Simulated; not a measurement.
# revPBE/def2-SVPD (core potential) run of CH3FSn (SMILES [CH3][Sn][F])

Aim: the vertical singlet–triplet gap of CH3FSn at revPBE/def2-SVPD (core potential), from 2 runs. 

The results are computed with an electronic-structure code.

41 further runs of the same task are left out: 41 set aside as unsound or not needed. Runs told in other sessions of the task aren't counted.

## Step 1: Starting point

CH3FSn: 6 atoms, total charge 0, spin state singlet. As SMILES, `[CH3][Sn][F]`. The coordinates come from a PBE0-D4/def2-TZVP relaxation.

Bond lengths: C1–Sn2 2.175 Å, Sn2–F3 1.952 Å, C1–H4 1.094 Å, C1–H5 1.094 Å, C1–H6 1.092 Å. Angles: C1–Sn2–F3 92.9°, Sn2–C1–H4 108.9°, Sn2–C1–H5 108.8°, Sn2–C1–H6 113.1°, H4–C1–H5 107.3°, H4–C1–H6 109.3°, H5–C1–H6 109.2°.

## Step 2: The energy at revPBE/def2-SVPD (core potential)

Input file run.yaml:

```yaml
crystal:
  periodic: [false, false, false]
  atoms:
    - {symbol: C, position_ang: [-0.389800, 0.421200, -0.282900]}
    - {symbol: Sn, position_ang: [0.257100, -0.620500, 1.513600]}
    - {symbol: F, position_ang: [1.621600, -1.634100, 0.554100]}
    - {symbol: H, position_ang: [-0.684900, -0.317800, -1.033900]}
    - {symbol: H, position_ang: [0.458100, 0.979400, -0.691900]}
    - {symbol: H, position_ang: [-1.220000, 1.107700, -0.105200]}
basis:
  gaussian:
    orbitals: def2-SVPD
accuracy: high
output:
  orbitals: {seedname: orbitals}
hamiltonian:
  xc: {name: revPBE}
```

Command:

```bash
dft run run.yaml --threads 1 --pin off --max-ram 2610MiB --events-out events.jsonl --progress --plain --runs-dir runs
```

The log of the run:

```text
Warning: RAYON_NUM_THREADS=1 ignored (pool sized by the plan → 1); use --threads N
Functional definition: revPBE
  name "revPBE"
  parameter kappa = 1.245
  parameter beta = 0.06672455060314922
  exchange = pbe_x(kappa = kappa, mu = beta*pi^2/3)
  correlation = pbe_c(beta = beta)
2143 factors; integrals over basis functions are off by at most 3.3e-9 eV
mean field evaluation 1: about -9621.4482 eV, gradient 6.9e1 eV
mean field evaluation 2: about -9518.8407 eV, gradient 2.1e2 eV
mean field evaluation 4: about -9631.6672 eV, gradient 2.0e1 eV
mean field evaluation 8: about -9632.4708 eV, gradient 2.2e-1 eV
mean field evaluation 16: about -9632.4709 eV, gradient 2.3e-5 eV
mean field -9632.47088447 eV, -353.9867758809 hartree, gradient 3.2e-8 eV, S^2 0.000000; 0 other end points of the search recorded, 0 dependent functions left out
reference -9632.47088908 eV, -353.9867760505 hartree; 20, 20 occupied and 79, 79 virtual orbitals, 2143 factors
Total energy: -9632.47088908 eV, -353.9867760505 hartree
```

Wall time 6.6 s (1 thread of Arm Neoverse V2, shared host); peak memory 0.27 GiB.

## Step 3: The triplet, same level

Input file molecule.yaml:

```yaml
crystal:
  periodic: [false, false, false]
  atoms:
    - {symbol: C, position_ang: [-0.389800, 0.421200, -0.282900]}
    - {symbol: Sn, position_ang: [0.257100, -0.620500, 1.513600]}
    - {symbol: F, position_ang: [1.621600, -1.634100, 0.554100]}
    - {symbol: H, position_ang: [-0.684900, -0.317800, -1.033900]}
    - {symbol: H, position_ang: [0.458100, 0.979400, -0.691900]}
    - {symbol: H, position_ang: [-1.220000, 1.107700, -0.105200]}
basis:
  gaussian:
    orbitals: def2-SVPD
total_charge: 0
magnetization:
  spin_polarized: true
  initial_magnetization: 2
hamiltonian:
  xc: {name: revPBE}
accuracy: high
output: {orbitals: {seedname: orbitals}}
```

Command:

```bash
dft run molecule.yaml --threads 1 --pin off --max-ram 2610MiB --events-out events.jsonl --progress --plain --runs-dir runs
```

The log of the run:

```text
Warning: RAYON_NUM_THREADS=1 ignored (pool sized by the plan → 1); use --threads N
Functional definition: revPBE
  name "revPBE"
  parameter kappa = 1.245
  parameter beta = 0.06672455060314922
  exchange = pbe_x(kappa = kappa, mu = beta*pi^2/3)
  correlation = pbe_c(beta = beta)
2143 factors; integrals over basis functions are off by at most 3.3e-9 eV
mean field evaluation 1: about -9620.5152 eV, gradient 4.6e1 eV
mean field evaluation 2: about -9543.8150 eV, gradient 1.4e2 eV
mean field evaluation 4: about -9629.5503 eV, gradient 1.4e1 eV
mean field evaluation 8: about -9630.3932 eV, gradient 2.1e-1 eV
mean field evaluation 16: about -9630.3934 eV, gradient 7.6e-5 eV
mean field -9630.39339131 eV, -353.9104294154 hartree, gradient 1.1e-8 eV, S^2 2.003076; 0 other end points of the search recorded, 0 dependent functions left out
reference -9630.39339561 eV, -353.9104295734 hartree; 21, 19 occupied and 78, 80 virtual orbitals, 2143 factors
Total energy: -9630.39339561 eV, -353.9104295734 hartree
```

Run time: 9.9 s. Hardware: 1 thread of Arm Neoverse V2, shared host; peak memory 0.33 GiB.

## Step 4: Outcome

Level: revPBE/def2-SVPD (core potential).

| quantity | value |
| --- | --- |
| singlet: total energy | -353.98678 Eh |
| singlet: HOMO energy | -5.63 eV |
| singlet: LUMO energy | -3.21 eV |
| singlet: HOMO–LUMO gap | 2.41 eV |
| triplet: total energy | -353.91043 Eh |
| triplet: HOMO energy (highest over α and β) | -3.69 eV |
| triplet: ⟨S²⟩ | 2.003 |
| vertical energy of the triplet above the singlet | 2.077 eV |

At this shape the triplet lies 2.08 eV (48 kcal/mol) above the singlet.
